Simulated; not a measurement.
**CH4BFSSi: vertical energies of changing the electron count, by script**

What does it cost to change the electron count of CH4BFSSi? Wanted for CH4BFSSi: vertical energies of changing the electron count. SMILES: BC1S[SiH]1F.

All numbers are computed with an electronic-structure code through its Python package. Level of theory: B3LYP+D4/def2-SVPD.

**1. Starting point**

Bond lengths: B1–C2 1.547 Å, C2–S3 1.772 Å, C2–Si4 1.836 Å, S3–Si4 2.121 Å, Si4–F5 1.677 Å, B1–H6 1.162 Å, B1–H7 1.228 Å, C2–H8 1.075 Å, Si4–H9 1.441 Å. Angles (14 of 16 angles, heavy atoms first): B1–C2–S3 110.6°, B1–C2–Si4 115.5°, S3–C2–Si4 72.0°, C2–S3–Si4 55.4°, C2–Si4–S3 52.6°, C2–Si4–F5 116.4°, S3–Si4–F5 113.1°, B1–C2–H8 118.9°, S3–C2–H8 112.1°, Si4–C2–H8 117.9°, C2–B1–H6 125.3°, C2–B1–H7 119.0°, C2–Si4–H9 119.6°, S3–Si4–H9 112.0°.

No structure file is read: the coordinates are typed or built in the script.

**2. Script**

The input, ch4bfssi_ip.py:

```python
"""Vertical ionisation energy of CH4BFSSi."""

import logging
import sys

import dft

logging.basicConfig(stream=sys.stdout, format="[%(levelname)s] %(message)s")
logger = logging.getLogger("calc")
logger.setLevel(logging.INFO)

config = {
    "basis_set": "def2-SVPD",
    "xc": "b3lyp",
    "dispersion": "d4",
}


def energy(molecule, charge=0, unpaired=0):
    calc = (
        molecule.calculation()
        .basis(gaussian=config["basis_set"])
        .functional(config["xc"], dispersion=config["dispersion"])
    )
    if charge:
        calc = calc.charge(charge)
    if unpaired:
        calc = calc.spin("collinear", total=unpaired)
    return calc.run(threads=1, backend="cpu").report["free_energy_ev"]


def main() -> None:
    mol = (
        dft.Crystal.molecule()
        .atom("B", (-0.3615, 0.6953, 1.2396))
        .atom("C", (-0.0104, -0.5638, 0.4126))
        .atom("S", (1.722, -0.6049, 0.0446))
        .atom("Si", (0.1927, -0.2939, -1.3925))
        .atom("F", (0.1014, 1.2941, -1.9232))
        .atom("H", (0.0005, 0.9086, 2.3233))
        .atom("H", (-1.2468, 1.4455, 0.8366))
        .atom("H", (-0.3772, -1.5197, 0.7397))
        .atom("H", (0.0677, -1.4075, -2.2979))
    )

    # total-energy differences at one geometry
    parent = energy(mol, 0, 0)
    cation = energy(mol, 1, 1)
    logger.info(f"E(N)   = {parent:.5f} eV")
    logger.info(f"E(N-1) = {cation:.5f} eV  (1 unpaired)")
    logger.info(f"vertical ionisation energy {cation - parent:.3f} eV")


if __name__ == "__main__":
    main()
```

**3. What the engine is handed**

The package turns the script's settings into the engine's input (first run):

```yaml
crystal:
  periodic: [false, false, false]
  atoms:
    - { symbol: B, position_ang: [-0.3615, 0.6953, 1.2396] }
    - { symbol: C, position_ang: [-0.0104, -0.5638, 0.4126] }
    - { symbol: S, position_ang: [1.722, -0.6049, 0.0446] }
    - { symbol: Si, position_ang: [0.1927, -0.2939, -1.3925] }
    - { symbol: F, position_ang: [0.1014, 1.2941, -1.9232] }
    - { symbol: H, position_ang: [0.0005, 0.9086, 2.3233] }
    - { symbol: H, position_ang: [-1.2468, 1.4455, 0.8366] }
    - { symbol: H, position_ang: [-0.3772, -1.5197, 0.7397] }
    - { symbol: H, position_ang: [0.0677, -1.4075, -2.2979] }
basis:
  gaussian:
    orbitals: def2-SVPD
hamiltonian:
  xc: b3lyp
  dispersion: d4
```

**4. Running it**

The run is started by

```sh
$ python ch4bfssi_ip.py
```

The program printed:

```text
[INFO] E(N)   = -23201.11984 eV
[INFO] E(N-1) = -23191.87225 eV  (1 unpaired)
[INFO] vertical ionisation energy 9.248 eV
```

It took 25 s on 1 thread of Arm Neoverse V1, shared host; peak memory 0.5 GiB.

**5. What changed from run to run**

The engine's inputs for the other runs:

Run 2, against run 1:

```diff
@@ -18,0 +19,4 @@
+magnetization:
+  spin_polarized: true
+  initial_magnetization: 1.0
+total_charge: 1.0
```

**6. Run by run**

The 2 runs, in the order started:

| run | system | unpaired or total moment | energy (eV) | <S²> | SCF cycles | CPU time (s) |
| --- | --- | --- | --- | --- | --- | --- |
| 1 | CH4BFSSi | not set | -23201.1198 | 0.00 | 17 | 6.9 |
| 2 | CH4BFSSi, charge +1 | 1 | -23191.8723 | 0.75 | 30 | 17 |

Totals carry meaning only in balanced differences at one level of theory.

**7. Results**

| quantity | value |
| --- | --- |
| vertical ionisation energy | 9.248 eV |
| runs compared | 2 |

In words: The ionisation energy is a difference of two total energies at the neutral geometry. At this unrelaxed geometry removing an electron costs 9.25 eV. The geometry is a force-field or estimated start, not a minimum of this method, and the basis set is short of its limit. All parts are taken at fixed geometry, without zero-point energy. At an unrelaxed start these energies can be a whole eV from those at the minimum, and a small affinity can change sign. b3lyp holds the VWN-RPA fit, as in Gaussian; the form of ORCA and Turbomole is b3lyp5.
